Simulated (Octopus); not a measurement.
# A workflow on GeNH2F (SMILES [NH2][Ge][F]), part 3 of 4

Octopus 16.4.

## (4) Energy and forces at PBE (scalar, in the pseudopotentials, sg15 potentials, box margin 4.5 angstrom, extra states 0, grid spacing 0.15 angstrom, mix field default) (run 5)

File geometry.xyz:

```xyz
5

N     -0.487720     0.362320    -0.196440
Ge     0.424080    -0.290480     1.225460
F      1.588280    -1.189180     0.243760
H     -1.290120     0.967320    -0.122340
H     -0.234520     0.150020    -1.150440
```

Run with:

```
OMP_NUM_THREADS=1 octopus > gs.log
```

Standard output:

```text
Version                : 16.4
************************** Calculation Mode **************************
Input: [CalculationMode = gs]
Input: [SpinComponents = unpolarized]
******************************* Space ********************************
Octopus will run in 3 dimension(s).
Octopus will treat the system as periodic in 0 dimension(s).
Input: [AllElectronType = no]
Input: [PseudopotentialSet = sg15]
Reading Coordinates from geometry.xyz
****************************** Species *******************************
  Species 'N'
    type             : pseudopotential
    file format      : UPF2
    valence charge   : 5.0
    atomic number    :   7
    form on file     : kleinman-bylander
    lmax             : 1
    llocal           : -1
    projectors per l : 2
    total projectors : 4
    application form : kleinman-bylander
    orbitals         :  0
    bound orbitals   :  0
  Species 'Ge'
    type             : pseudopotential
    file format      : UPF2
    valence charge   : 14.0
    atomic number    :  32
    form on file     : kleinman-bylander
    lmax             : 2
    llocal           : -1
    projectors per l : 2
    total projectors : 6
    application form : kleinman-bylander
    orbitals         :  0
    bound orbitals   :  0
  Species 'F'
    type             : pseudopotential
    file format      : UPF2
    valence charge   : 7.0
    atomic number    :   9
    form on file     : kleinman-bylander
    lmax             : 1
    llocal           : -1
    projectors per l : 2
    total projectors : 4
    application form : kleinman-bylander
    orbitals         :  0
    bound orbitals   :  0
  Species 'H'
    type             : pseudopotential
    file format      : UPF2
    valence charge   : 1.0
    atomic number    :   1
    form on file     : kleinman-bylander
    lmax             : 0
    llocal           : -1
    projectors per l : 2
    total projectors : 2
    application form : kleinman-bylander
    orbitals         :  0
    bound orbitals   :  0
***************************** Symmetries *****************************
Symmetry elements :
Symmetry group    : C1
Input: [CurvMethod = curv_affine]
Input: [DerivativesStencil = stencil_star]
Input: [SmearingFunction = semiconducting]
Input: [SymmetrizeDensity = no]
******************************* States *******************************
Total electronic charge  =       28.000
Number of states         =       14
States block-size        =        4
************************** Parallelization ***************************
Info: Octopus will run in *serial*
******************************** Grid ********************************
Simulation Box:
  Type = minimum
  Radius  [A] =   4.500
Main mesh:
  Spacing [A] = ( 0.150, 0.150, 0.150)    volume/point [A^3] =      0.00337
  # inner mesh =     203551
  # total mesh =     266705
  Grid Cutoff [eV] =  1671.245006    Grid Cutoff [Ry] =   122.834253
Input: [StatesPack = yes]
Input: [StatesOrthogonalization = cholesky_serial]
Info: the XCFunctional has been selected to match the pseudopotentials
      used in the calculation.
**************************** Theory Level ****************************
Input: [TheoryLevel = kohn_sham]
Exchange-correlation:
  Exchange
    Perdew, Burke & Ernzerhof (GGA)
  Correlation
    Perdew, Burke & Ernzerhof (GGA)
****************************** Hartree *******************************
Input: [DressedOrbitals = no]
The chosen Poisson solver is 'interpolating scaling functions'
Input: [FilterPotentials = filter_TS]
Info: Pseudopotential for N
  Radii for localized parts:
    local part     =  1.2 A
    non-local part =  1.0 A
    orbitals       =  0.0 A
Info: Pseudopotential for Ge
  Radii for localized parts:
    local part     =  1.3 A
    non-local part =  1.3 A
    orbitals       =  0.0 A
Info: Pseudopotential for F
  Radii for localized parts:
    local part     =  1.2 A
    non-local part =  1.1 A
    orbitals       =  0.0 A
Info: Pseudopotential for H
  Radii for localized parts:
    local part     =  1.0 A
    non-local part =  0.9 A
    orbitals       =  0.0 A
Input: [RelativisticCorrection = non_relativistic]
Input: [DFTULevel = dft_u_none]
Input: [MagneticConstrain = 0]
****************** Approximate memory requirements *******************
Mesh
  global  :       2.0 MiB
  local   :       8.1 MiB
  total   :      10.2 MiB
States
  real    :      28.5 MiB (par_kpoints + par_states + par_domains)
  complex :      57.0 MiB (par_kpoints + par_states + par_domains)
Info: Generating external potential
      done.
Input: [InteractionTiming = timing_exact]
Info: Octopus initialization completed.
Info: Starting calculation mode.
Info: Allocating ground state wave-functions
      Block       1 contains       4 states:       1 -       4
      Block       2 contains       4 states:       5 -       8
      Block       3 contains       4 states:       9 -      12
      Block       4 contains       2 states:      13 -      14
Info: Ground-state allocation done.
**************************** Eigensolver *****************************
Input: [Eigensolver = cg]
Input: [Preconditioner = pre_filter]
Input: [PreconditionerFilterFactor = 0.5000]
Input: [SubspaceDiagonalization = standard]
Input: [MixField = potential] (what to mix during SCF cycles)
Input: [MixingScheme = broyden]
Info: Mixing uses    4 steps and restarts after   20 steps.
Input: [LCAOStart = lcao_states]
Input: [LCAOScaleFactor = 1.000]
Input: [LCAOMaximumOrbitalRadius = 10.58 A]
** Warning:
**   The are no atomic orbitals available, cannot do LCAO.
Info: Unnormalized total charge =     27.952732
Info: Renormalized total charge =     28.000000
Info: Setting up Hamiltonian.
Orthogonalizing wavefunctions.
Info: Ground-state restart information will be written to 'restart/gs'.
Info: SCF using real wavefunctions.
Info: Starting SCF iteration.
*********************** SCF CYCLE ITER #    1 ************************
 etot  =  3.32393638E+03 abs_ev   =  3.50E+04 rel_ev   =  1.32E+01
 ediff =        1.22E+02 abs_dens =  4.88E+01 rel_dens =  1.74E+00
Converged eigenvectors: 0
#  State  Eigenvalue [eV]  Occupation    Error
      1        7.013765    2.000000   ( 2.7E+00)
      2       88.917182    2.000000   ( 5.0E+00)
      3       96.168423    2.000000   ( 5.3E+00)
      4       98.379420    2.000000   ( 5.3E+00)
      5       99.318221    2.000000   ( 5.3E+00)
      6       99.911304    2.000000   ( 5.3E+00)
      7      100.558689    2.000000   ( 5.3E+00)
      8      101.623057    2.000000   ( 5.3E+00)
      9      102.301810    2.000000   ( 5.3E+00)
     10      103.524656    2.000000   ( 5.2E+00)
     11      105.106710    2.000000   ( 5.3E+00)
     12      105.638104    2.000000   ( 5.3E+00)
     13      107.073215    2.000000   ( 5.2E+00)
     14      107.488504    2.000000   ( 5.2E+00)
                                                                     ^
*********************** SCF CYCLE ITER #    2 ************************
 etot  = -5.05801035E+03 abs_ev   =  4.80E+03 rel_ev   =  2.23E+00
 ediff =        3.08E+02 abs_dens =  5.16E+01 rel_dens =  1.84E+00
Converged eigenvectors: 0
#  State  Eigenvalue [eV]  Occupation    Error
      1     -102.995563    2.000000   ( 9.5E-01)
      2     -102.099853    2.000000   ( 9.9E-01)
      3     -101.575979    2.000000   ( 1.0E+00)
      4     -100.781735    2.000000   ( 9.6E-01)
      5      -99.177152    2.000000   ( 1.0E+00)
      6      -91.277745    2.000000   ( 5.4E-01)
      7      -69.537222    2.000000   ( 9.7E-01)
      8      -67.802589    2.000000   ( 8.9E-01)
      9      -66.094392    2.000000   ( 9.3E-01)
     10      -62.335512    2.000000   ( 9.6E-01)
     11      -59.481830    2.000000   ( 9.9E-01)
     12      -54.555502    2.000000   ( 9.5E-01)
     13      -49.975033    2.000000   ( 1.0E+00)
     14      -48.790940    2.000000   ( 9.9E-01)
                                                                     ^
[eigenvalue tables of the cycles between left out]
*********************** SCF CYCLE ITER #    3 ************************
 etot  = -4.56716701E+03 abs_ev   =  4.27E+02 rel_ev   =  2.47E-01
 ediff =        1.80E+01 abs_dens =  4.36E+00 rel_dens =  1.56E-01
*********************** SCF CYCLE ITER #    4 ************************
 etot  = -4.30755517E+03 abs_ev   =  1.90E+02 rel_ev   =  1.23E-01
 ediff =        9.54E+00 abs_dens =  1.94E+00 rel_dens =  6.93E-02
*********************** SCF CYCLE ITER #    5 ************************
 etot  = -3.82969879E+03 abs_ev   =  3.52E+02 rel_ev   =  2.97E-01
 ediff =        1.76E+01 abs_dens =  2.03E+00 rel_dens =  7.25E-02
*********************** SCF CYCLE ITER #    6 ************************
 etot  = -3.56186093E+03 abs_ev   =  1.87E+02 rel_ev   =  1.88E-01
 ediff =        9.84E+00 abs_dens =  1.18E+00 rel_dens =  4.20E-02
*********************** SCF CYCLE ITER #    7 ************************
 etot  = -2.92070019E+03 abs_ev   =  4.74E+02 rel_ev   =  9.04E-01
 ediff =        2.36E+01 abs_dens =  2.38E+00 rel_dens =  8.49E-02
*********************** SCF CYCLE ITER #    8 ************************
 etot  = -2.82054669E+03 abs_ev   =  3.02E+01 rel_ev   =  6.13E-02
 ediff =        3.68E+00 abs_dens =  9.36E-01 rel_dens =  3.34E-02
*********************** SCF CYCLE ITER #    9 ************************
 etot  = -2.81114803E+03 abs_ev   =  1.95E+00 rel_ev   =  3.93E-03
 ediff =        3.45E-01 abs_dens =  2.10E-01 rel_dens =  7.49E-03
*********************** SCF CYCLE ITER #   10 ************************
 etot  = -2.82553197E+03 abs_ev   =  5.21E+00 rel_ev   =  1.04E-02
 ediff =        5.29E-01 abs_dens =  1.66E-01 rel_dens =  5.93E-03
*********************** SCF CYCLE ITER #   11 ************************
 etot  = -2.86653272E+03 abs_ev   =  2.12E+01 rel_ev   =  4.07E-02
 ediff =        1.51E+00 abs_dens =  2.85E-01 rel_dens =  1.02E-02
*********************** SCF CYCLE ITER #   12 ************************
 etot  = -2.88118559E+03 abs_ev   =  6.29E+00 rel_ev   =  1.19E-02
 ediff =        5.38E-01 abs_dens =  2.00E-01 rel_dens =  7.13E-03
*********************** SCF CYCLE ITER #   13 ************************
 etot  = -2.88800676E+03 abs_ev   =  1.24E+00 rel_ev   =  2.34E-03
 ediff =        2.51E-01 abs_dens =  8.62E-02 rel_dens =  3.08E-03
*********************** SCF CYCLE ITER #   14 ************************
 etot  = -2.87923606E+03 abs_ev   =  6.65E+00 rel_ev   =  1.27E-02
 ediff =        3.22E-01 abs_dens =  4.15E-02 rel_dens =  1.48E-03
*********************** SCF CYCLE ITER #   15 ************************
 etot  = -2.88044295E+03 abs_ev   =  9.69E-01 rel_ev   =  1.85E-03
 ediff =        4.44E-02 abs_dens =  1.23E-02 rel_dens =  4.41E-04
*********************** SCF CYCLE ITER #   16 ************************
 etot  = -2.88039290E+03 abs_ev   =  1.32E-01 rel_ev   =  2.52E-04
 ediff =        1.84E-03 abs_dens =  6.29E-03 rel_dens =  2.25E-04
*********************** SCF CYCLE ITER #   17 ************************
 etot  = -2.88007057E+03 abs_ev   =  1.57E-01 rel_ev   =  3.00E-04
 ediff =        1.18E-02 abs_dens =  2.81E-03 rel_dens =  1.00E-04
*********************** SCF CYCLE ITER #   18 ************************
 etot  = -2.88006996E+03 abs_ev   =  2.89E-03 rel_ev   =  5.51E-06
 ediff =        2.23E-05 abs_dens =  1.08E-03 rel_dens =  3.87E-05
*********************** SCF CYCLE ITER #   19 ************************
 etot  = -2.88007566E+03 abs_ev   =  8.77E-03 rel_ev   =  1.67E-05
 ediff =        2.10E-04 abs_dens =  3.99E-04 rel_dens =  1.43E-05
*********************** SCF CYCLE ITER #   20 ************************
 etot  = -2.88007728E+03 abs_ev   =  4.47E-03 rel_ev   =  8.54E-06
 ediff =        5.95E-05 abs_dens =  2.41E-04 rel_dens =  8.62E-06
*********************** SCF CYCLE ITER #   21 ************************
 etot  = -2.88006521E+03 abs_ev   =  6.87E-03 rel_ev   =  1.31E-05
 ediff =        4.44E-04 abs_dens =  1.98E-04 rel_dens =  7.07E-06
*********************** SCF CYCLE ITER #   22 ************************
 etot  = -2.88006726E+03 abs_ev   =  1.14E-03 rel_ev   =  2.18E-06
 ediff =        7.54E-05 abs_dens =  4.77E-05 rel_dens =  1.70E-06
*********************** SCF CYCLE ITER #   23 ************************
 etot  = -2.88006926E+03 abs_ev   =  8.72E-04 rel_ev   =  1.67E-06
 ediff =        7.35E-05 abs_dens =  3.44E-05 rel_dens =  1.23E-06
*********************** SCF CYCLE ITER #   24 ************************
 etot  = -2.88006919E+03 abs_ev   =  1.68E-04 rel_ev   =  3.21E-07
 ediff =        2.60E-06 abs_dens =  1.26E-05 rel_dens =  4.49E-07
Converged eigenvectors: 0
#  State  Eigenvalue [eV]  Occupation    Error
      1      -29.673284    2.000000   ( 2.7E-07)
      2      -29.170184    2.000000   ( 1.1E-06)
      3      -29.165498    2.000000   ( 1.8E-06)
      4      -29.011887    2.000000   ( 9.9E-07)
      5      -28.906947    2.000000   ( 9.1E-07)
      6      -27.433268    2.000000   ( 1.4E-06)
      7      -21.177642    2.000000   ( 1.7E-06)
      8      -13.308881    2.000000   ( 4.4E-07)
      9      -12.440908    2.000000   ( 2.7E-07)
     10      -10.082576    2.000000   ( 4.0E-07)
     11       -9.134296    2.000000   ( 3.8E-07)
     12       -8.810165    2.000000   ( 1.5E-07)
     13       -6.829315    2.000000   ( 2.2E-07)
     14       -6.687577    2.000000   ( 1.2E-06)
                                                                     ^
*********************** SCF CYCLE ITER #   25 ************************
 etot  = -2.88006926E+03 abs_ev   =  7.79E-05 rel_ev   =  1.49E-07
 ediff =        2.81E-06 abs_dens =  5.20E-06 rel_dens =  1.86E-07
Converged eigenvectors: 0
#  State  Eigenvalue [eV]  Occupation    Error
      1      -29.673285    2.000000   ( 3.4E-07)
      2      -29.170189    2.000000   ( 9.9E-07)
      3      -29.165507    2.000000   ( 1.0E-06)
      4      -29.011897    2.000000   ( 9.1E-07)
      5      -28.906953    2.000000   ( 8.6E-07)
      6      -27.433265    2.000000   ( 1.3E-06)
      7      -21.177632    2.000000   ( 1.4E-06)
      8      -13.308874    2.000000   ( 1.3E-07)
      9      -12.440897    2.000000   ( 1.0E-07)
     10      -10.082569    2.000000   ( 1.1E-07)
     11       -9.134290    2.000000   ( 7.8E-08)
     12       -8.810158    2.000000   ( 1.2E-07)
     13       -6.829303    2.000000   ( 1.4E-07)
     14       -6.687569    2.000000   ( 8.5E-07)
                                                                     ^
Info: SCF converged in   25 iterations
** Warning:
**   Some of the states are not fully converged!
Info: Number of matrix-vector products:       5092
Octopus emitted 2 warnings.
```

It took 61 s on 1 thread of Intel Xeon 6975P-C (Granite Rapids), shared host; peak memory 0.19 GiB.

(Part 3 of 4 ends here.)
